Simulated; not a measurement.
# Zirconium, omega (AlB2-type) under r²SCAN: from relaxation to bulk modulus

The plan for zirconium in the omega (AlB2-type) structure: relax it, solve it on a dense k-mesh, then scale the cell to 7 volumes from 88 to 112 % of the relaxed one and try a fit of the equation of state. Spin polarisation is left out. The k-meshes are 7×7×10 for the relaxation; 10×10×13 for the dense run; 8×8×11 for the volumes.

Program: an electronic-structure code. Level of theory: DFT r2SCAN, plane waves (500 eV) with PAW, scalar-relativistic; PBE-made PAW files. These are calculated values, not measurements.

## Step 1: The system as given

It takes space group P6/mmm (No. 191, hexagonal). The conventional cell has a = 5.086 Å, b = 5.086 Å, c = 3.118 Å, α = 90.00°, β = 90.00°, γ = 120.00°. Zr (site symmetry 6/mmm) has 14 Zr at 3.12 to 3.32 Å as nearest neighbours. Around Zr (site symmetry -6m2) lie 11 Zr at 2.94 to 3.32 Å.

Coordinates:

```xyz
3
Lattice="5.0860 0.0000 0.0000 -2.5430 4.4046 0.0000 0.0000 0.0000 3.1177" Properties=species:S:1:pos:R:3 pbc="T T T"
Zr    0.0000    0.0000    0.0000
Zr    0.0000    2.9364    1.5589
Zr    2.5430    1.4682    1.5589
```

## Step 2: Relaxing cell and atoms

The input, input.yaml:

```yaml
crystal:
  lattice:
    - [5.085992629, 0.0, 0.0]
    - [-2.5429963145, 4.4045988202, 0.0]
    - [0.0, 0.0, 3.1177134816]
  atoms:
    - { symbol: Zr, position: [0.0, 0.0, 0.0] }
    - { symbol: Zr, position: [0.3333333333, 0.6666666667, 0.5] }
    - { symbol: Zr, position: [0.6666666667, 0.3333333333, 0.5] }
hamiltonian:
  xc: r2scan
  pseudopotentials:
    kind: paw
    paw:
      Zr: "pseudopotentials/Zr.paw"
basis:
  ecutwfc: 500
  fft_grid_basis: typed
kpoints:
  mp_grid: { grid: [7, 7, 10], shift: [0, 0, 0] }
magnetization:
  spin_polarized: false
scf:
  occupations: { method: fermi_dirac, width: 0.1 }
relax:
  max_steps: 60
  f_tol: 0.01
  cell: {}
output:
  write_density: true
  write_potential: true
  elf: true
  volumetric_format: npy
```

Started as:

```sh
$ dft run input.yaml --threads 1 --pin off --max-ram 3584MiB --backend cpu --events-out ev --progress --plain --runs-dir out
```

The program printed:

```text
Engine: dft, x86_64-unknown-linux-gnu
Pseudopotentials: kind: paw
Pseudopotential: Zr, paw, valence charge 12, recommended cutoff 500 eV (meta_gga), <dir>
Functional definition: r2SCAN
  parameter k0 = 0.174
  parameter k1 = 0.065
  parameter a1 = 4.9479
  exchange = r2scan_x(k0 = k0, k1 = k1, a1 = a1)
  correlation = r2scan_c
Crystal: 3 atoms, lattice volume = 69.842 Å³
Basis set: ecut = 500 eV, 1763 PW (Γ), exchange–correlation on 160×160×96 points (64 copies of the dense FFT grid, shifted against one another)
Bands: 22, of which v1, the nominal top of the filled ones, is band 18 counted from 1 (17 counted from 0)
Symmetry: 24 space group operations
Space group: P6/mmm (ITA 191), of the structure as read, at distance tolerance 4.1e-5 Å
k-points: 48 of 490
Non-local potential: Zr, projectors of the file, l = 0: 3, l = 1: 2, l = 2: 2, l = 3: 2
PAW form: soft (Blöchl's): semilocal exchange-correlation on the pseudo side does not see the compensation charge
PAW frozen core: Zr, regenerated for the run's functional (the file was generated under x = pbe(κ = 0.804, μ = 0.2195149727645171), c = pbe(β = 0.06672455060314922))
PAW one-centre angular grid: Zr, 590 points (default); XC on 160 Gauss nodes
Initial density: superposition of atomic densities (neutral atoms: chi_scale 0, normalization atom), corrected by the library's trained network
Initial wavefunctions: pseudopotential atomic-orbital guess
Functional: x = r2scan, c = r2scan; τ floored in thin density (d = 2e-4 eV/Å³)
SCF iter   1: F=—  HF=-12585.067966 eV  |F-HF|=—  |Δ(HF+E_count)|=         —  Δρ=1.03e-2  dr2=1.48e-1  dr2_τ=1.83e-2  ethr=1.77e-3  ⟨swp⟩=4.1  Hψ=3810  notcnv=0
preconditioner: auto → none  [metal: Δε(μ)=0.035 eV  Ē_g=2.846 eV  σ=0.100 eV  W_gap=0.09  n_scr=8 (ndim 8)  ℏωp=15.4 eV  f_vac=0.000  D(μ)=2.36/eV (n_scr^D=26)  sad-step TF]
SCF iter   2: F=—  HF=-12585.140011 eV  |F-HF|=—  |Δ(HF+E_count)|=   7.20e-2  Δρ=5.42e-3  dr2=1.94e-2  dr2_τ=4.42e-3  ethr=4.10e-4  ⟨swp⟩=2.1  Hψ=1969  notcnv=0
SCF iter   3: F=—  HF=-12585.141384 eV  |F-HF|=—  |Δ(HF+E_count)|=   1.37e-3  Δρ=2.80e-3  dr2=1.20e-2  dr2_τ=8.94e-4  ethr=5.40e-5  ⟨swp⟩=2.1  Hψ=1939  notcnv=0
SCF iter   4: F=—  HF=-12585.141049 eV  |F-HF|=—  |Δ(HF+E_count)|=   3.35e-4  Δρ=6.95e-4  dr2=3.29e-4  dr2_τ=3.97e-5  ethr=3.33e-5  ⟨swp⟩=2.0  Hψ=1290  notcnv=0
SCF iter   5: F=—  HF=-12585.141160 eV  |F-HF|=—  |Δ(HF+E_count)|=   1.11e-4  Δρ=2.05e-4  dr2=3.15e-5  dr2_τ=1.45e-6  ethr=9.15e-7  ⟨swp⟩=2.5  Hψ=1726  notcnv=0
SCF iter   6: F=—  HF=-12585.141168 eV  |F-HF|=—  |Δ(HF+E_count)|=   8.35e-6  Δρ=6.83e-5  dr2=4.13e-6  dr2_τ=1.00e-7  ethr=8.76e-8  ⟨swp⟩=2.3  Hψ=1482  notcnv=0
SCF iter   7: F=—  HF=-12585.141169 eV  |F-HF|=—  |Δ(HF+E_count)|=   1.08e-6  Δρ=1.59e-5  dr2=1.76e-7  dr2_τ=1.08e-8  ethr=1.15e-8  ⟨swp⟩=2.0  Hψ=1341  notcnv=0
SCF iter   8: F=-12585.141169 eV  HF=-12585.141169 eV  |F-HF|=2.40e-9  |Δ(HF+E_count)|=   5.69e-8  Δρ=3.89e-6  dr2=9.08e-9  dr2_τ=2.95e-10  ethr=2.78e-10  ⟨swp⟩=7.5  Hψ=6619  notcnv=0
SCF 1 converged in 8 iterations: F = -12585.141169 eV  dr2 = 9.08e-9
relax step   1: F+E_penalty+E_count = -12585.14116948 eV  Δ(F+E_penalty+E_count) = +0.000e0 eV  max|allowed force component| = 1.295e-16 eV/Å  Δτ_max = 0.0000 Å  P = -0.482 GPa  Ω = 69.842 Å³  (8 SCF iters, dr2 threshold 1.00e-7 eV, accepted)
Crystal: 3 atoms, lattice volume = 69.205 Å³
Basis set: ecut = 500 eV, 1733 PW (Γ), exchange–correlation on 160×160×96 points (64 copies of the dense FFT grid, shifted against one another)
Initial density: handed on by an earlier stage of this run
Initial wavefunctions: those handed on with the density
iter 1 solved again at ethr=3.89e-5 eV; its pass at ethr=3.10e-3 eV (dr2=1.40e-2 eV) is discarded
SCF iter   1: F=—  HF=-12585.107137 eV  |F-HF|=—  |Δ(HF+E_count)|=         —  Δρ=3.45e-3  dr2=1.41e-2  dr2_τ=2.70e-2  ethr=3.89e-5  ⟨swp⟩=1.0  Hψ=6080  notcnv=0
preconditioner: auto → none  [metal: Δε(μ)=0.006 eV  Ē_g=2.868 eV  σ=0.100 eV  W_gap=0.01  n_scr=8 (ndim 8)  ℏωp=15.5 eV  f_vac=0.000  D(μ)=2.44/eV (n_scr^D=26)]
SCF iter   2: F=—  HF=-12585.151139 eV  |F-HF|=—  |Δ(HF+E_count)|=   4.40e-2  Δρ=4.16e-3  dr2=4.25e-2  dr2_τ=2.12e-3  ethr=3.89e-5  ⟨swp⟩=2.0  Hψ=2022  notcnv=0  recentre
SCF iter   3: F=—  HF=-12585.145966 eV  |F-HF|=—  |Δ(HF+E_count)|=   5.17e-3  Δρ=1.40e-3  dr2=3.06e-3  dr2_τ=1.59e-4  ethr=3.89e-5  ⟨swp⟩=2.0  Hψ=1420  notcnv=0
SCF iter   4: F=—  HF=-12585.145699 eV  |F-HF|=—  |Δ(HF+E_count)|=   2.67e-4  Δρ=5.87e-4  dr2=1.25e-4  dr2_τ=6.75e-6  ethr=8.49e-6  ⟨swp⟩=2.0  Hψ=1259  notcnv=0
SCF iter   5: F=—  HF=-12585.145748 eV  |F-HF|=—  |Δ(HF+E_count)|=   4.95e-5  Δρ=1.39e-4  dr2=5.16e-6  dr2_τ=6.45e-7  ethr=3.48e-7  ⟨swp⟩=2.0  Hψ=1356  notcnv=0
SCF iter   6: F=—  HF=-12585.145753 eV  |F-HF|=—  |Δ(HF+E_count)|=   4.53e-6  Δρ=2.61e-5  dr2=4.79e-7  dr2_τ=6.03e-8  ethr=1.43e-8  ⟨swp⟩=2.2  Hψ=1741  notcnv=0
SCF iter   7: F=-12585.145753 eV  HF=-12585.145753 eV  |F-HF|=2.43e-8  |Δ(HF+E_count)|=   1.91e-7  Δρ=1.16e-5  dr2=1.41e-7  dr2_τ=3.08e-9  ethr=8.33e-10  ⟨swp⟩=8.0  Hψ=6888  notcnv=0
SCF 2 converged in 7 iterations: F = -12585.145753 eV  dr2 = 1.41e-7
relax step   2: F+E_penalty+E_count = -12585.14575292 eV  Δ(F+E_penalty+E_count) = -4.583e-3 eV  max|allowed force component| = 4.452e-17 eV/Å  Δτ_max = 0.0000 Å  P = +0.307 GPa  Ω = 69.205 Å³  energy of the carried Pulay correction = +3.169e-4 eV  (7 SCF iters, dr2 threshold 3.00e-7 eV, accepted)
Crystal: 3 atoms, lattice volume = 69.466 Å³
Basis set: ecut = 500 eV, 1757 PW (Γ), exchange–correlation on 160×160×96 points (64 copies of the dense FFT grid, shifted against one another)
iter 1 solved again at ethr=7.68e-6 eV; its pass at ethr=3.10e-3 eV (dr2=2.76e-3 eV) is discarded
SCF iter   1: F=—  HF=-12585.144073 eV  |F-HF|=—  |Δ(HF+E_count)|=         —  Δρ=1.50e-3  dr2=2.81e-3  dr2_τ=4.96e-3  ethr=7.68e-6  ⟨swp⟩=1.6  Hψ=6017  notcnv=0
preconditioner: auto → none  [metal: Δε(μ)=0.018 eV  Ē_g=2.853 eV  σ=0.100 eV  W_gap=0.04  n_scr=8 (ndim 8)  ℏωp=15.4 eV  f_vac=0.000  D(μ)=2.44/eV (n_scr^D=26)]
SCF iter   2: F=—  HF=-12585.152433 eV  |F-HF|=—  |Δ(HF+E_count)|=   8.36e-3  Δρ=1.96e-3  dr2=9.69e-3  dr2_τ=4.60e-4  ethr=7.68e-6  ⟨swp⟩=2.0  Hψ=1914  notcnv=0  recentre
SCF iter   3: F=—  HF=-12585.151247 eV  |F-HF|=—  |Δ(HF+E_count)|=   1.19e-3  Δρ=5.84e-4  dr2=5.17e-4  dr2_τ=2.78e-5  ethr=7.68e-6  ⟨swp⟩=2.0  Hψ=1394  notcnv=0
SCF iter   4: F=—  HF=-12585.151204 eV  |F-HF|=—  |Δ(HF+E_count)|=   4.32e-5  Δρ=2.56e-4  dr2=2.70e-5  dr2_τ=1.26e-6  ethr=1.43e-6  ⟨swp⟩=2.0  Hψ=1252  notcnv=0
SCF iter   5: F=—  HF=-12585.151212 eV  |F-HF|=—  |Δ(HF+E_count)|=   7.39e-6  Δρ=6.14e-5  dr2=9.17e-7  dr2_τ=1.26e-7  ethr=7.49e-8  ⟨swp⟩=2.0  Hψ=1352  notcnv=0
SCF iter   6: F=-12585.151212 eV  HF=-12585.151212 eV  |F-HF|=1.34e-8  |Δ(HF+E_count)|=   8.48e-7  Δρ=1.15e-5  dr2=8.43e-8  dr2_τ=1.28e-8  ethr=8.33e-10  ⟨swp⟩=8.1  Hψ=7618  notcnv=0
SCF 3 converged in 6 iterations: F = -12585.151212 eV  dr2 = 8.43e-8
relax step   3: F+E_penalty+E_count = -12585.15121246 eV  Δ(F+E_penalty+E_count) = -5.460e-3 eV  max|allowed force component| = 4.934e-17 eV/Å  Δτ_max = 0.0000 Å  P = -0.034 GPa  Ω = 69.466 Å³  energy of the carried Pulay correction = +1.874e-4 eV  (6 SCF iters, dr2 threshold 3.00e-7 eV, accepted)
Crystal: 3 atoms, lattice volume = 69.437 Å³
iter 1 solved again at ethr=8.77e-10 eV; its pass at ethr=3.10e-3 eV (dr2=3.16e-7 eV) is discarded
SCF iter   1: F=—  HF=-12585.151221 eV  |F-HF|=—  |Δ(HF+E_count)|=         —  Δρ=2.27e-5  dr2=1.96e-7  dr2_τ=4.92e-6  ethr=8.77e-10  ⟨swp⟩=3.1  Hψ=6261  notcnv=0
preconditioner: auto → none  [metal: Δε(μ)=0.023 eV  Ē_g=2.854 eV  σ=0.100 eV  W_gap=0.06  n_scr=8 (ndim 8)  ℏωp=15.4 eV  f_vac=0.000  D(μ)=2.45/eV (n_scr^D=26)]
SCF iter   2: F=—  HF=-12585.151233 eV  |F-HF|=—  |Δ(HF+E_count)|=   1.12e-5  Δρ=1.17e-5  dr2=1.28e-7  dr2_τ=1.44e-8  ethr=5.45e-10  ⟨swp⟩=2.0  Hψ=1995  notcnv=0
SCF iter   3: F=—  HF=-12585.151233 eV  |F-HF|=—  |Δ(HF+E_count)|=   1.97e-8  Δρ=9.67e-6  dr2=1.18e-7  dr2_τ=6.97e-9  ethr=3.56e-10  ⟨swp⟩=2.0  Hψ=1367  notcnv=0
SCF iter   4: F=—  HF=-12585.151233 eV  |F-HF|=—  |Δ(HF+E_count)|=   2.27e-9  Δρ=5.84e-6  dr2=1.33e-8  dr2_τ=1.13e-9  ethr=3.27e-10  ⟨swp⟩=2.0  Hψ=1268  notcnv=0
SCF iter   5: F=-12585.151233 eV  HF=-12585.151233 eV  |F-HF|=1.09e-9  |Δ(HF+E_count)|=   1.29e-8  Δρ=1.83e-6  dr2=1.13e-9  dr2_τ=1.09e-10  ethr=1.91e-11  ⟨swp⟩=7.0  Hψ=6059  notcnv=0
SCF 4 converged in 5 iterations: F = -12585.151233 eV  dr2 = 1.13e-9
relax step   4: F+E_penalty+E_count = -12585.15123255 eV  Δ(F+E_penalty+E_count) = -2.009e-5 eV  max|allowed force component| = 6.168e-17 eV/Å  Δτ_max = 0.0000 Å  P = +0.007 GPa  Ω = 69.437 Å³  energy of the carried Pulay correction = +2.043e-4 eV  (5 SCF iters, dr2 threshold 6.89e-9 eV, accepted)
Initial wavefunctions: pseudopotential atomic-orbital guess (no wavefunctions were taken with the density)
iter 1 solved again at ethr=2.74e-8 eV; its pass at ethr=3.10e-3 eV (dr2=9.87e-6 eV) is discarded
SCF iter   1: F=—  HF=-12585.151066 eV  |F-HF|=—  |Δ(HF+E_count)|=         —  Δρ=5.14e-5  dr2=1.77e-7  dr2_τ=1.83e-6  ethr=2.74e-8  ⟨swp⟩=3.0  Hψ=7326  notcnv=0
SCF iter   2: F=—  HF=-12585.151066 eV  |F-HF|=—  |Δ(HF+E_count)|=   8.85e-7  Δρ=2.54e-5  dr2=4.22e-8  dr2_τ=9.27e-8  ethr=4.91e-10  ⟨swp⟩=2.0  Hψ=1926  notcnv=0
SCF iter   3: F=—  HF=-12585.151067 eV  |F-HF|=—  |Δ(HF+E_count)|=   2.66e-7  Δρ=5.59e-6  dr2=7.22e-8  dr2_τ=3.20e-9  ethr=1.17e-10  ⟨swp⟩=2.0  Hψ=1960  notcnv=0
SCF iter   4: F=—  HF=-12585.151067 eV  |F-HF|=—  |Δ(HF+E_count)|=   8.72e-9  Δρ=2.07e-6  dr2=1.88e-9  dr2_τ=6.14e-10  ethr=1.17e-10  ⟨swp⟩=2.0  Hψ=1361  notcnv=0
SCF iter   5: F=—  HF=-12585.151067 eV  |F-HF|=—  |Δ(HF+E_count)|=   1.08e-9  Δρ=3.91e-7  dr2=5.71e-11  dr2_τ=1.27e-11  ethr=5.21e-12  ⟨swp⟩=2.3  Hψ=1548  notcnv=0
SCF iter   6: F=-12585.151067 eV  HF=-12585.151067 eV  |F-HF|=3.64e-12  |Δ(HF+E_count)|=  1.82e-11  Δρ=1.09e-7  dr2=4.26e-12  dr2_τ=1.29e-12  ethr=1.00e-12  ⟨swp⟩=5.0  Hψ=4234  notcnv=0
SCF 5 converged in 6 iterations: F = -12585.151067 eV  dr2 = 4.26e-12
relax step   5: F+E_penalty+E_count = -12585.15106667 eV  Δ(F+E_penalty+E_count) = +1.659e-4 eV  max|allowed force component| = 4.626e-17 eV/Å  Δτ_max = 0.0000 Å  P = +0.006 GPa  Ω = 69.437 Å³  stress off target by 1.24e-2 GPa  SCF on the basis re-selected at this cell (its energy is not comparable with the rows above)  (6 SCF iters)
basis re-selected at this cell: Δ(F+E_penalty+E_count) = +1.659e-4 eV, ΔP = -0.002 GPa vs the last step (what re-selecting the basis moved, of the pressure what is left beyond the Pulay correction that the steps carried, after the strain that the cell walked since its last selection, with what the two solves' SCF thresholds leave and, on support functions, any second-order correction that the steps lacked; it is no measure of the basis error at this ecutwfc). This SCF's stress stands 1.24e-2 GPa from its target on what of the cell is left free (relax.cell.stress_tol is 5.00e-2 GPa) and its largest allowed force component is 4.63e-17 eV/Å (relax.f_tol is 1.00e-2 eV/Å): within both
SCF converged after 6 iterations
Free energy (F): -12585.151067 eV
Harris-Foulkes:  -12585.151067 eV  (|F-HF|=3.64e-12)
Internal energy: -12585.067603 eV  (E = F + TS)
E sigma→0 (E₀):  -12585.109335 eV
Entropy (-TS):   -0.083464 eV (-27.821 meV/atom)
Fermi energy:    14.015167 eV
--- Per-component energies (eV) ---
  E_band       = -317.437430
  E_kinetic    = 995.718045
  E_local      = -1874.995048  (includes V_loc(G=0)·N_el)
  E_nonlocal   = 240.186942
  E_hartree    = 579.521280
  E_xc         = -465.716101
  E_vxc        = -631.285520  (∫ρ·V_xc dr)
  E_paw        = -8913.237166  (= ΣΔE_a)
  E_vpaw       = -243.353584  (= ΣTr[D̂ρ^β])
  E_aug_tail   = 0.000028  (compensation charges beyond the density's cutoff)
  E_vtau       = 37.249155  (kinetic-family band-sum trace: ∫τ·v_τ [+ j·A + Jᵃ·Aᵃ] dr)
  E_ewald      = -3146.051358
  E_core_change = -0.494225  (= ΣΔE_core)
  E_smearing   = -0.083464  (= −TS)
  E_closure    = 0.000000  (closes the sum)
  Σ components = -12585.151067   (vs F -12585.151067, Δ=0.00e0)
--- Forces (eV/Å), atoms counted from 1 ---
  atom   1  Zr    -0.00000000     0.00000000     0.00000000
  atom   2  Zr     0.00000000     0.00000000    -0.00000000
  atom   3  Zr    -0.00000000    -0.00000000     0.00000000
  max |Σ_I F_I| component: 1.05e-30 eV/Å
--- Stress (GPa, compression-positive) ---
        0.002092       0.000000      -0.000000
        0.000000       0.002092      -0.000000
       -0.000000      -0.000000       0.012363
  P = ⅓ Tr σ = 0.0055 GPa (0.055 kbar)
--- Band table (eV; the first three rows and the last of 48) ---
  k-point 0: bands = ["-36.5578", "-36.3102", "-36.1131", "-14.0399", "-14.0399", "-13.9962", "-13.9962", "-13.5592", "-13.2846", "-13.1740", "-13.1471", "-13.1471", "8.1514", "11.5691", "13.3971", "13.3971", "13.4733", "13.4733", "13.9150", "15.0327", "15.8244", "15.8244"]
  k-point 1: bands = ["-36.5501", "-36.3063", "-36.1076", "-14.0316", "-14.0316", "-13.9810", "-13.9810", "-13.6146", "-13.3541", "-13.2307", "-13.1504", "-13.1504", "8.3810", "11.8053", "13.2196", "13.2196", "13.2470", "13.2470", "14.2829", "15.2833", "15.7148", "15.7148"]
  k-point 2: bands = ["-36.5299", "-36.2963", "-36.0932", "-14.0098", "-14.0098", "-13.9402", "-13.9402", "-13.7557", "-13.5343", "-13.3766", "-13.1603", "-13.1603", "9.0212", "12.3842", "12.6318", "12.6318", "12.8723", "12.8723", "15.3468", "15.6695", "15.6695", "16.0343"]
  k-point 47: bands = ["-36.4749", "-36.1842", "-36.1442", "-14.3297", "-14.0829", "-13.9976", "-13.8168", "-13.6786", "-13.6646", "-13.6397", "-13.4803", "-13.0813", "10.9303", "11.9528", "12.6260", "12.6427", "12.9317", "12.9546", "14.3160", "14.9986", "15.0532", "15.2171"]
--- Relaxed structure (4 steps of the walk, 4 accepted, 1 SCFs on fresh bases) ---
  F+E_penalty+E_count = -12585.15106667 eV   max|allowed force component| = 4.626e-17 eV/Å   (the final SCF, on the basis selected at the relaxed cell)
  cell:  # Å, volume = 69.4373 Å³
    - [5.042616468078106, 6.342768331649396e-34, 4.757076248737047e-34]
    - [-2.521308234039053, 4.367033962897401, 2.3232266713920696e-19]
    - [2.9160877404888492e-34, 1.6444528570944667e-19, 3.153190216983626]
  atoms:
    - { symbol: Zr, position: [2.7799724031569856e-35, -1.0931358467655976e-35, -1.448908652612274e-70] }
    - { symbol: Zr, position: [0.33333333333333337, 0.6666666666666667, 0.5] }
    - { symbol: Zr, position: [0.6666666666666667, 0.33333333333333337, 0.5] }
```

Wall time 84 s (1 thread of Intel Xeon Platinum 8259CL at 2.50GHz (Skylake/Cascade Lake), shared host); peak memory 0.76 GiB.

Step by step:

```tsv
step	energy change (meV/atom)	largest force (eV/Å)	pressure (GPa)	volume (Å³/atom)
1	0.00	0.0000	-0.48	23.281
2	-1.53	0.0000	0.31	23.068
3	-3.35	0.0000	-0.03	23.155
4	-3.35	0.0000	0.01	23.146
5	-3.30	0.0000	0.01	23.146
```

Steps that repeat a cell are solved on a basis chosen anew, so their changes of energy are no gain of the relaxation.

The cell of the run, before and after:

|  | before | after | change |
| --- | --- | --- | --- |
| a (Å) | 5.086 | 5.043 | -0.9 % |
| b (Å) | 5.086 | 5.043 | -0.9 % |
| c (Å) | 3.118 | 3.153 | +1.1 % |
| volume (Å³/atom) | 23.281 | 23.146 | -0.6 % |
| shortest distance (Å) | 2.936 | 2.911 | -0.9 % |
| space group (spins left aside) | P6/mmm | P6/mmm | same |

## Step 3: The energy on a finer k-mesh

The input, input.yaml:

```yaml
crystal:
  lattice:
    - [5.0426164681, 0.0, 0.0]
    - [-2.521308234, 4.3670339629, 0.0]
    - [0.0, 0.0, 3.153190217]
  atoms:
    - { symbol: Zr, position: [0.0, 1.0, 0.0] }
    - { symbol: Zr, position: [0.3333333333, 0.6666666667, 0.5] }
    - { symbol: Zr, position: [0.6666666667, 0.3333333333, 0.5] }
hamiltonian:
  xc: r2scan
  pseudopotentials:
    kind: paw
    paw:
      Zr: "pseudopotentials/Zr.paw"
basis:
  ecutwfc: 500
  fft_grid_basis: typed
kpoints:
  mp_grid: { grid: [10, 10, 13], shift: [0, 0, 0] }
magnetization:
  spin_polarized: false
scf:
  occupations: { method: fermi_dirac, width: 0.1 }
```

Started as:

```sh
$ dft run input.yaml --threads 1 --pin off --max-ram 3584MiB --backend cpu --events-out ev --progress --plain --runs-dir out
```

The program printed, cut to the lines that bear on the results:

```text
[...]
[... 3 set-up lines as earlier in the session ...]
[...]
Crystal: 3 atoms, lattice volume = 69.437 Å³
Basis set: ecut = 500 eV, 1757 PW (Γ), exchange–correlation on 160×160×96 points (64 copies of the dense FFT grid, shifted against one another)
Bands: 22, of which v1, the nominal top of the filled ones, is band 18 counted from 1 (17 counted from 0)
[... 2 set-up lines as earlier in the session ...]
k-points: 98 of 1300
[...]
SCF iter   1: F=—  HF=-12585.073629 eV  |F-HF|=—  |Δ(HF+E_count)|=         —  Δρ=1.03e-2  dr2=1.47e-1  dr2_τ=1.91e-2  ethr=1.77e-3  ⟨swp⟩=4.1  Hψ=7756  notcnv=0
[...]
SCF iter   8: F=-12585.149108 eV  HF=-12585.149108 eV  |F-HF|=1.54e-9  |Δ(HF+E_count)|=   4.86e-8  Δρ=3.60e-6  dr2=8.19e-9  dr2_τ=2.91e-10  ethr=2.78e-10  ⟨swp⟩=2.0  Hψ=4321  notcnv=0
[...]
SCF converged after 8 iterations
Free energy (F): -12585.149108 eV
[...]
E sigma→0 (E₀):  -12585.105778 eV
Entropy (-TS):   -0.086660 eV (-28.887 meV/atom)
Fermi energy:    14.011676 eV
[...]
```

Run time: 24 s. Hardware: 1 thread of Intel Xeon Platinum 8259CL at 2.50GHz (Skylake/Cascade Lake), shared host; peak memory 0.72 GiB.

## Step 4: The cell scaled to 88 % of its volume

Edit input.yaml of step 3 so:

```diff
@@ -2,5 +2,5 @@
   lattice:
-    - [5.0426164681, 0.0, 0.0]
-    - [-2.521308234, 4.3670339629, 0.0]
-    - [0.0, 0.0, 3.153190217]
+    - [4.8322585353, 0.0, 0.0]
+    - [-2.4161292677, 4.1848586493, 0.0]
+    - [0.0, 0.0, 3.0216516438]
   atoms:
@@ -19,3 +19,3 @@
 kpoints:
-  mp_grid: { grid: [10, 10, 13], shift: [0, 0, 0] }
+  mp_grid: { grid: [8, 8, 11], shift: [0, 0, 0] }
 magnetization:
@@ -24 +24,4 @@
   occupations: { method: fermi_dirac, width: 0.1 }
+  lower_state_search: "off"
+output:
+  stress: true
```

Started as:

```sh
$ dft run input.yaml --threads 1 --pin off --max-ram 3584MiB --backend cpu --events-out ev --progress --plain --runs-dir out
```

The program printed, cut to the lines that bear on the results:

```text
[...]
[... 3 set-up lines as earlier in the session ...]
[...]
Crystal: 3 atoms, lattice volume = 61.105 Å³
Basis set: ecut = 500 eV, 1553 PW (Γ), exchange–correlation on 144×144×96 points (64 copies of the dense FFT grid, shifted against one another)
Bands: 22, of which v1, the nominal top of the filled ones, is band 18 counted from 1 (17 counted from 0)
[... 1 set-up line as earlier in the session ...]
Space group: P6/mmm (ITA 191), of the structure as read, at distance tolerance 3.9e-5 Å
k-points: 60 of 704
[...]
SCF iter   1: F=-12584.693965 eV  HF=-12584.644187 eV  |F-HF|=4.98e-2  |Δ(HF+E_count)|=         —  Δρ=1.06e-2  dr2=1.25e-1  dr2_τ=3.14e-2  ethr=1.77e-3  ⟨swp⟩=4.3  Hψ=4989  notcnv=0
[...]
SCF iter   7: F=-12584.782051 eV  HF=-12584.782051 eV  |F-HF|=1.84e-8  |Δ(HF+E_count)|=   7.34e-7  Δρ=1.18e-5  dr2=7.44e-8  dr2_τ=6.83e-9  ethr=2.78e-10  ⟨swp⟩=3.1  Hψ=5749  notcnv=0
[...]
SCF converged after 7 iterations
Free energy (F): -12584.782051 eV
[...]
E sigma→0 (E₀):  -12584.742068 eV
Entropy (-TS):   -0.079968 eV (-26.656 meV/atom)
Fermi energy:    16.191941 eV
[...]
--- Stress (GPa, compression-positive) ---
       15.301736      -0.000000      -0.000000
       -0.000000      15.301736      -0.000000
       -0.000000      -0.000000      15.754241
  P = ⅓ Tr σ = 15.4526 GPa (154.526 kbar)
```

Wall time 19 s (1 thread of Intel Xeon Platinum 8259CL at 2.50GHz (Skylake/Cascade Lake), shared host); peak memory 0.69 GiB.

[end of part 1 of 2]
